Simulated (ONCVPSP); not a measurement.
# How the debl of the p channel shapes an ONCV potential for Th

Aim: generate and test one potential in full, then change the debl of the p channel and see what happens to hardness, ghosts and transferability.

Method: ONCVPSP 4.0.1.1 (patched build), LDA (Perdew-Wang 92), scalar-relativistic.

4 further runs of the same task are left out: 4 set aside as unsound or not needed.

### 1 Settings

Typed settings, in words:

```json
{
 "element": "thorium (Th, Z = 90)",
 "type": "optimised norm-conserving Vanderbilt (ONCV)",
 "frozen core": "[Xe] 4f14 5d10",
 "valence charge": "12",
 "reference configuration": "6s2 6p6 6d2 7s2",
 "partial waves": "6s+7s: rc 2.65 bohr, ncon 4, nbas 9, qcut 4.4 1/bohr, 2 projectors; 6p: rc 2.25 bohr, ncon 4, nbas 8, qcut 6.4 1/bohr, 2 projectors, debl 0.5 Ha; 6d: rc 3.40 bohr, ncon 4, nbas 9, qcut 3.9 1/bohr, 3 projectors, debl 3.2 Ha; f scattering state at 0.31 Ha: rc 3.70 bohr, ncon 5, nbas 8, qcut 3.4 1/bohr, 2 projectors, debl 1.4 Ha",
 "local potential": "polynomial inside 2.05 bohr (lpopt 5, dvloc0 -1 Ha)",
 "core correction": "not asked for"
}
```

### 2 Generation of the first potential

File Th.dat:

```
# ATOM AND REFERENCE CONFIGURATION
# atsym  z   nc   nv     iexc    psfile
  Th 90.00   13    4  -001012      upf
#
#   n    l    f
    1    0    2.00
    2    0    2.00
    2    1    6.00
    3    0    2.00
    3    1    6.00
    3    2   10.00
    4    0    2.00
    4    1    6.00
    4    2   10.00
    4    3   14.00
    5    0    2.00
    5    1    6.00
    5    2   10.00
    6    0    2.00
    6    1    6.00
    6    2    2.00
    7    0    2.00
#
# PSEUDOPOTENTIAL AND OPTIMIZATION
# lmax
    3
#
#   l,   rc,      ep,       ncon, nbas, qcut
    0    2.65    0.00    4    9    4.40
    1    2.25    0.00    4    8    6.40
    2    3.40    0.00    4    9    3.90
    3    3.70    0.31    5    8    3.40
#
# LOCAL POTENTIAL
# lloc, lpopt,  rc(5),   dvloc0
    4    5    2.05   -1.00
#
# VANDERBILT-KLEINMAN-BYLANDER PROJECTORs
# l, nproj, debl
    0    2    0.50
    1    2    0.50
    2    3    3.20
    3    2    1.40
#
# MODEL CORE CHARGE
# icmod, fcfact, rcfact
    0    0.00    0.00
#
# LOG DERIVATIVE ANALYSIS
# epsh1, epsh2, depsh
   -3.00    5.00    0.02
#
# OUTPUT GRID
# rlmax, drl
    6.00    0.01
#
# TEST CONFIGURATIONS
# ncnf
    4
# nvcnf
#   n    l    f
    4
    6    0    2.00
    6    1    6.00
    6    2    2.00
    7    0    1.00
#
    4
    6    0    2.00
    6    1    6.00
    6    2    2.00
    7    0    0.00
#
    4
    6    0    2.00
    6    1    6.00
    6    2    1.00
    7    0    0.00
#
    5
    6    0    2.00
    6    1    6.00
    6    2    1.00
    7    0    1.00
    5    3    1.00
#
```

The run is started by

```
$ oncvpsp.x < Th.dat > Th.out
```

What the program wrote to Th.out (without the consistency checks and plot data):

```text
ONCVPSP  (Optimized Norm-Conservinng Vanderbilt PSeudopotential)
scalar-relativistic version 4.0.1.1, modified

#   n    l    f        energy (Ha)
    1    0    2.00    -4.0417424E+03
    2    0    2.00    -7.4951982E+02
    2    1    6.00    -6.2716801E+02
    3    0    2.00    -1.8784132E+02
    3    1    6.00    -1.5370237E+02
    3    2   10.00    -1.2311860E+02
    4    0    2.00    -4.7196457E+01
    4    1    6.00    -3.6038132E+01
    4    2   10.00    -2.4489883E+01
    4    3   14.00    -1.2116874E+01
    5    0    2.00    -1.0413170E+01
    5    1    6.00    -7.0023531E+00
    5    2   10.00    -3.3430397E+00
    6    0    2.00    -1.6967161E+00
    6    1    6.00    -8.6283675E-01
    6    2    2.00    -1.1784541E-01
    7    0    2.00    -1.6785143E-01

Reference configufation results
  iterations    22
  all-electron total energy (Ha)   -2.64342556D+04

Begin loop to  construct optimized pseudo wave functions
and semi-local pseudopoentials for all angular momenta

Calculating optimized projector #   1

 for l=   0

    Fraction of norm inside rc  0.976404
    Optimizing pswf for qcut=   4.40 a_B^-1,  ecut=   9.69 Ha
    Residual kinetic energy error=  6.66D-06 Ha

    Energy error per electron        Cutoff
         Ha          eV             Ha
         0.01000     0.27211        4.03
         0.00100     0.02721        6.56
         0.00010     0.00272        8.21
         0.00001     0.00027        9.70

Calculating optimized projector #   2

 for l=   0

    Fraction of norm inside rc  0.123105
    Optimizing pswf for qcut=   4.40 a_B^-1,  ecut=   9.69 Ha
    Residual kinetic energy error=  1.66D-05 Ha

    Energy error per electron        Cutoff
         Ha          eV             Ha
         0.01000     0.27211        2.65
         0.00100     0.02721        6.60
         0.00010     0.00272        8.53
         0.00001     0.00027       11.33

WARNING wellstate: negative energy specified for n= 7 l=  1
WARNING scattering state with energy  0.25000000
WARNING will be used for the first projector

   Wellstate for l =  1  n =  7
     eigenvalue =   0.2500
     asymptotic potential =   0.7500
     half-point radius =  4.4208

Calculating optimized projector #   1

 for l=   1

    Fraction of norm inside rc  0.757934
    Optimizing pswf for qcut=   6.40 a_B^-1,  ecut=  20.48 Ha
    Residual kinetic energy error=  2.24D-07 Ha

    Energy error per electron        Cutoff
         Ha          eV             Ha
         0.01000     0.27211        9.65
         0.00100     0.02721       13.08
         0.00010     0.00272       15.59
         0.00001     0.00027       17.73

Calculating optimized projector #   2

 for l=   1

    Fraction of norm inside rc  0.128240
    Optimizing pswf for qcut=   6.40 a_B^-1,  ecut=  20.48 Ha
    Residual kinetic energy error=  2.86D-07 Ha

    Energy error per electron        Cutoff
         Ha          eV             Ha
         0.01000     0.27211        8.90
         0.00100     0.02721       12.84
         0.00010     0.00272       15.56
         0.00001     0.00027       17.90

   Wellstate for l =  2  n = 10
     eigenvalue =   3.0822
     asymptotic potential =   3.5822
     half-point radius =  5.9682

   Wellstate for l =  2  n = 12
     eigenvalue =   6.2822
     asymptotic potential =   6.7822
     half-point radius =  5.7059

Calculating optimized projector #   1

 for l=   2

    Fraction of norm inside rc  0.653395
    Optimizing pswf for qcut=   3.90 a_B^-1,  ecut=   7.62 Ha
    Residual kinetic energy error=  2.21D-07 Ha

    Energy error per electron        Cutoff
         Ha          eV             Ha
         0.01000     0.27211        3.19
         0.00100     0.02721        4.52
         0.00010     0.00272        5.51
         0.00001     0.00027        6.47

Calculating optimized projector #   2

 for l=   2

    Fraction of norm inside rc  0.164376
    Optimizing pswf for qcut=   3.90 a_B^-1,  ecut=   7.62 Ha
    Residual kinetic energy error=  7.55D-05 Ha

    Energy error per electron        Cutoff
         Ha          eV             Ha
         0.01000     0.27211        5.12
         0.00100     0.02721        5.71
         0.00010     0.00272        7.46
         0.00001     0.00027       16.10

Calculating optimized projector #   3

 for l=   2

    Fraction of norm inside rc  0.135945
    Optimizing pswf for qcut=   3.90 a_B^-1,  ecut=   7.62 Ha
    Residual kinetic energy error=  1.17D-01 Ha

    Energy error per electron        Cutoff
         Ha          eV             Ha
         0.01000     0.27211        9.81
         0.00100     0.02721       12.40
         0.00010     0.00272       23.12
         0.00001     0.00027       42.44

WARNING wellstate: localized bound state found for n= 5 l= 3
WARNING this state with energy -0.14671129
WARNING will be used for the first projector

   Wellstate for l =  3  n =  8
     eigenvalue =   1.2533
     asymptotic potential =   1.7533
     half-point radius =  7.2031

Calculating optimized projector #   1

 for l=   3

    Fraction of norm inside rc  0.977364
    Optimizing pswf for qcut=   3.40 a_B^-1,  ecut=   5.77 Ha
    Residual kinetic energy error=  4.86D-02 Ha

    Energy error per electron        Cutoff
         Ha          eV             Ha
         0.01000     0.27211       13.33
         0.00100     0.02721       18.27
         0.00010     0.00272       20.22
         0.00001     0.00027       24.90

Calculating optimized projector #   2

 for l=   3

    Fraction of norm inside rc  0.244314
    Optimizing pswf for qcut=   3.40 a_B^-1,  ecut=   5.77 Ha
    Residual kinetic energy error=  2.46D-01 Ha

    Energy error per electron        Cutoff
         Ha          eV             Ha
         0.01000     0.27211       19.60
         0.00100     0.02721       23.71
         0.00010     0.00272       26.23
         0.00001     0.00027       29.93

Construct Vanderbilt / Kleinmman-Bylander projectors

B matrix Hermiticity error, ll=   0
   1   2    1.4582E-04

  Orthonormal projector coefficients  5.3185E+00  1.0848E+00

B matrix Hermiticity error, ll=   1
   1   2    1.2362E-04

  Orthonormal projector coefficients  5.5263E+00  6.8338E-01

B matrix Hermiticity error, ll=   2
   1   2   -1.2017E-04
   1   3   -3.2142E-04
   2   3   -1.6439E-04

  Orthonormal projector coefficients  4.6775E+00  1.4664E+00  1.9533E-01

B matrix Hermiticity error, ll=   3
   1   2    1.2337E-04

  Orthonormal projector coefficients -3.8803E+00 -2.0229E+00

Pseudoatom total energy  -35.981061

Diagnostic tests using Vanderbilt-Kleinman-Bylander pseudopotentials
  1 or more projectors used as specified by nproj input data

   l    rcore       rmatch      e in        delta e   norm test  slope test

   0   2.6540760   2.7346595  -1.6967161   0.0000007   1.0001322   1.0001226
   0   2.6540760   2.7346595  -0.1678514   0.0000008   1.0000240   1.0000200

   1   2.2582284   2.3267931  -0.8628368  -0.0000028   1.0000900   1.0000994
   1   2.2582284   2.3267931   0.2500000   0.0000028   1.0002514   1.0002514

   2   3.4121533   3.5157537  -0.1178454  -0.0000001   1.0000105   1.0000137
   2   3.4121533   3.5157537   3.0821546   0.0000198   1.0001285   1.0001285
   2   3.4121533   3.5157537   6.2821546   0.0000201   1.0001038   1.0001038

   3   3.7102252   3.8228757  -0.1467113  -0.0000001   1.0001933   1.0001956
   3   3.7102252   3.8228757   1.2532887  -0.0000001   1.0001155   1.0001155

 Testing for bound ghosts
   n   l    E NL Schr. Eq   E Basis Diag.   E Cutoff

   1   0       -1.696715       -1.696715     49.95
   2   0       -0.167851       -0.160720     49.95

   2   1       -0.862840       -0.862822     59.43

   3   2       -0.117846       -0.117558     47.60

   4   3       -0.146711       -0.146694     28.36

 Testing for highly-localized positive-energy ghosts
       l    <radius>/rc     E Basis Diag.   E Cutoff

       0        0.742545        1.427423     49.95  WARNING - GHOST(+)

       1        0.886798        5.158136     59.43  WARNING - GHOST(+)

Test configuration 0

   n   l     f        eae           eps        diff
   1   0  2.0000-4041.74244746
   2   0  2.0000 -749.51981930
   2   1  6.0000 -627.16801338
   3   0  2.0000 -187.84132150
   3   1  6.0000 -153.70237227
   3   2 10.0000 -123.11860242
   4   0  2.0000  -47.19645712
   4   1  6.0000  -36.03813182
   4   2 10.0000  -24.48988298
   4   3 14.0000  -12.11687405
   5   0  2.0000  -10.41316956
   5   1  6.0000   -7.00235313
   5   2 10.0000   -3.34303967
   6   0  2.0000   -1.69671610   -1.69671542    6.79D-07
   6   1  6.0000   -0.86283675   -0.86283953   -2.78D-06
   6   2  2.0000   -0.11784541   -0.11784551   -9.69D-08
   7   0  2.0000   -0.16785143   -0.16785062    8.12D-07

    Total energies and differences
      AE_ref= -2.64342556D+04  AE_tst= -2.64342556D+04  dif=  0.00D+00
      PS_ref= -3.59810610D+01  PS_tst= -3.59810610D+01  dif= -2.13D-14
      PSP excitation error=  2.13D-14

Test configuration 1

   n   l     f        eae           eps        diff
   1   0  2.0000-4041.96795359
   2   0  2.0000 -749.74453424
   2   1  6.0000 -627.39272946
   3   0  2.0000 -188.06611678
   3   1  6.0000 -153.92716684
   3   2 10.0000 -123.34333997
   4   0  2.0000  -47.42126630
   4   1  6.0000  -36.26292909
   4   2 10.0000  -24.71465612
   4   3 14.0000  -12.34164937
   5   0  2.0000  -10.63768150
   5   1  6.0000   -7.22675541
   5   2 10.0000   -3.56718222
   6   0  2.0000   -1.91984152   -1.92093331   -1.09D-03
   6   1  6.0000   -1.08485997   -1.08500393   -1.44D-04
   6   2  2.0000   -0.32446354   -0.32436673    9.68D-05
   7   0  1.0000   -0.35685952   -0.35695467   -9.51D-05

    Total energies and differences
      AE_ref= -2.64342556D+04  AE_tst= -2.64339951D+04  dif=  2.60D-01
      PS_ref= -3.59810610D+01  PS_tst= -3.57204483D+01  dif=  2.61D-01
      PSP excitation error= -1.22D-04

Test configuration 2

   n   l     f        eae           eps        diff
   1   0  2.0000-4042.22747382
   2   0  2.0000 -750.00301439
   2   1  6.0000 -627.65120642
   3   0  2.0000 -188.32462215
   3   1  6.0000 -154.18566755
   3   2 10.0000 -123.60178072
   4   0  2.0000  -47.67968565
   4   1  6.0000  -36.52131682
   4   2 10.0000  -24.97300284
   4   3 14.0000  -12.59999370
   5   0  2.0000  -10.89541075
   5   1  6.0000   -7.48424356
   5   2 10.0000   -3.82415528
   6   0  2.0000   -2.17438738   -2.17713894   -2.75D-03
   6   1  6.0000   -1.33661695   -1.33702972   -4.13D-04
   6   2  2.0000   -0.55503339   -0.55484495    1.88D-04

    Total energies and differences
      AE_ref= -2.64342556D+04  AE_tst= -2.64335367D+04  dif=  7.19D-01
      PS_ref= -3.59810610D+01  PS_tst= -3.52617102D+01  dif=  7.19D-01
      PSP excitation error= -4.48D-04

Test configuration 3

   n   l     f        eae           eps        diff
   1   0  2.0000-4042.58398321
   2   0  2.0000 -750.36120255
   2   1  6.0000 -628.00933959
   3   0  2.0000 -188.68194417
   3   1  6.0000 -154.54295525
   3   2 10.0000 -123.95932469
   4   0  2.0000  -48.03603913
   4   1  6.0000  -36.87754808
   4   2 10.0000  -25.32919858
   4   3 14.0000  -12.95613666
   5   0  2.0000  -11.24960643
   5   1  6.0000   -7.83774873
   5   2 10.0000   -4.17650517
   6   0  2.0000   -2.51837814   -2.52060289   -2.22D-03
   6   1  6.0000   -1.66975942   -1.66986400   -1.05D-04
   6   2  1.0000   -0.84796123   -0.84784102    1.20D-04

    Total energies and differences
      AE_ref= -2.64342556D+04  AE_tst= -2.64328375D+04  dif=  1.42D+00
      PS_ref= -3.59810610D+01  PS_tst= -3.45627066D+01  dif=  1.42D+00
      PSP excitation error= -3.47D-04

Test configuration 4

   n   l     f        eae           eps        diff
   1   0  2.0000-4041.81628195
   2   0  2.0000 -749.58458753
   2   1  6.0000 -627.23356493
   3   0  2.0000 -187.89388002
   3   1  6.0000 -153.75499394
   3   2 10.0000 -123.17200320
   4   0  2.0000  -47.25112342
   4   1  6.0000  -36.09322722
   4   2 10.0000  -24.54505061
   4   3 14.0000  -12.17076585
   5   0  2.0000  -10.47073156
   5   1  6.0000   -7.06333069
   5   2 10.0000   -3.41307893
   6   0  2.0000   -1.81806517   -1.85810289   -4.00D-02
   6   1  6.0000   -1.00809188   -1.03143520   -2.33D-02
   6   2  1.0000   -0.28990811   -0.29295380   -3.05D-03
   7   0  1.0000   -0.33764258   -0.33772074   -7.82D-05
   5   3  1.0000   -0.26621983   -0.32041272   -5.42D-02

    Total energies and differences
      AE_ref= -2.64342556D+04  AE_tst= -2.64340059D+04  dif=  2.50D-01
      PS_ref= -3.59810610D+01  PS_tst= -3.57563282D+01  dif=  2.25D-01
      PSP excitation error=  2.49D-02
```

Wall time 6.5 s (1 thread of Neoverse-V2, shared host).

The projector energies used in the p channel were -0.863, 0.250 Ha; the program set a typed value aside. The projector energies used in the f channel were -0.147, 1.253 Ha; the program set a typed value aside.

Partial waves on a coarse radial grid (AE all-electron, PS pseudo):

```
r (bohr)    6d AE   6d PS    6s AE   6s PS
   0.185   0.0641  0.0015   0.1145  0.1561
   0.370   0.1000  0.0116   0.0088  0.3120
   0.555  -0.1905  0.0369  -0.5487  0.4641
   0.740  -0.2858  0.0809  -0.2319  0.6049
   0.925  -0.1912  0.1432   0.3434  0.7235
   1.110  -0.0158  0.2198   0.7646  0.8083
   1.295   0.1671  0.3041   0.9566  0.8495
   1.480   0.3237  0.3882   0.9744  0.8431
   1.665   0.4436  0.4647   0.8915  0.7927
   1.850   0.5275  0.5277   0.7641  0.7083
   2.035   0.5805  0.5740   0.6272  0.6038
   2.220   0.6090  0.6026   0.4996  0.4931
   2.405   0.6187  0.6147   0.3894  0.3886
   2.590   0.6148  0.6129   0.2987  0.2986
   2.775   0.6012  0.6005   0.2263  0.2263
   2.960   0.5809  0.5808   0.1699  0.1698
   3.145   0.5564  0.5563   0.1266  0.1265
   3.330   0.5291  0.5291   0.0937  0.0937
   3.515   0.5005  0.5005   0.0691  0.0691
   3.700   0.4712  0.4712   0.0507  0.0507
   3.885   0.4421  0.4421   0.0371  0.0371
   4.070   0.4135  0.4135   0.0271  0.0271
   4.255   0.3857  0.3857   0.0197  0.0197
   4.440   0.3590  0.3590   0.0143  0.0143
   4.625   0.3335  0.3335   0.0104  0.0104
   4.810   0.3092  0.3092   0.0075  0.0075
```

### 3 The configuration tests of the same run

The tests as a table, with energies relative to 6s2 6p6 6d2 7s2.

| valence configuration | charge | ΔE all-electron (eV) | error AE − PS (meV) |
| --- | --- | --- | --- |
| 6s2 6p6 6d2 7s1 | +1 | 7.088 | -3.3 |
| 6s2 6p6 6d2 7s0 | +2 | 19.562 | -12 |
| 6s2 6p6 6d1 7s0 | +3 | 38.586 | -9.4 |
| 5f1 6s2 6p6 6d1 7s1 | +1 | 6.793 | +678 |

### 4 Does it scatter like the atom?

Taken from the files of the generation run. The phase is arctan(r·R′/R) of the radial function R, unwrapped, with energies in Ha. A pole is an energy at which the radial function vanishes at the test radius. The pseudo phase is shifted by a multiple of π to meet the all-electron one at the reference energy. Levels narrower than the energy grid can be missing from the poles. The last column is the largest difference on the grid between −0.5 and +0.5 Ha.

| channel | radius (bohr) | reference (Ha) | poles AE | poles PS | window around the reference with phases within 0.05 rad (Ha) | largest difference near zero (rad) |
| --- | --- | --- | --- | --- | --- | --- |
| s | 2.69 | -0.17 | -1.59, 2.21 | -1.59, 1.43, 2.42 | below 1.3 | 0.004 |
| p | 2.29 | -0.86 | -0.08 | -0.08, 4.67 | below 2.1 | 0.000 |
| d | 3.45 | -0.12 | 0.18, 2.38 | 0.18, 2.38 | below 1.0 | 0.002 |
| f | 3.75 | -0.15 | -0.12, 1.17, 3.22 | -0.12, 1.17, 3.14 | below 2.0 | 0.029 |

Phases (rad) along the scan:

```
E (Ha)     f AE     f PS    d AE    d PS
 -2.98    1.451    1.451   1.432   1.432
 -2.54    1.441    1.440   1.418   1.418
 -2.10    1.427    1.426   1.399   1.399
 -1.66    1.407    1.407   1.370   1.370
 -1.22    1.378    1.377   1.320   1.320
 -0.78    1.325    1.323   1.203   1.203
 -0.34    1.160    1.157   0.401   0.399
  0.10   -2.095   -2.103  -1.501  -1.502
  0.54   -4.153   -4.161  -1.800  -1.804
  0.98   -4.639   -4.639  -2.957  -3.010
  1.42   -4.806   -4.806  -4.437  -4.443
  1.86   -5.305   -5.294  -4.620  -4.622
  2.30   -7.592   -7.585  -4.700  -4.700
  2.74   -7.778   -7.779  -4.764  -4.764
  3.18   -7.849   -7.861  -4.854  -4.854
  3.62   -7.911   -7.970  -5.184  -5.188
  4.06   -8.028   -9.983  -7.409  -7.417
  4.50   -9.577  -10.873  -7.708  -7.710
  4.94  -10.825  -10.947  -7.785  -7.786
```

### 5 Convergence and ghost test

From the same output: the cutoffs (Ha) at which the residual kinetic energy of the hardest occupied pseudo-wave falls to 1 and 0.1 mHa per electron are 13 Ha and 16 Ha.

The program's own ghost test: no bound ghost flagged; GHOST(+) flagged for s at 38.8 eV, p at 140.4 eV.

Cutoff (Ha) at which the first wave of each channel reaches a given error (Ha per electron):

```
  error    s     p    d     f
1.0e-02  4.0   9.7  3.2  13.3
3.2e-03  5.6  11.5  3.8  16.5
1.0e-03  6.6  13.1  4.5  18.3
3.2e-04  7.4  14.5  5.0  19.2
1.0e-04  8.2  15.6  5.5  20.2
3.2e-05  8.9  16.6  6.0  21.4
1.0e-05  9.7  17.7  6.5  24.9
```

(Continued in part 2 of 2.)
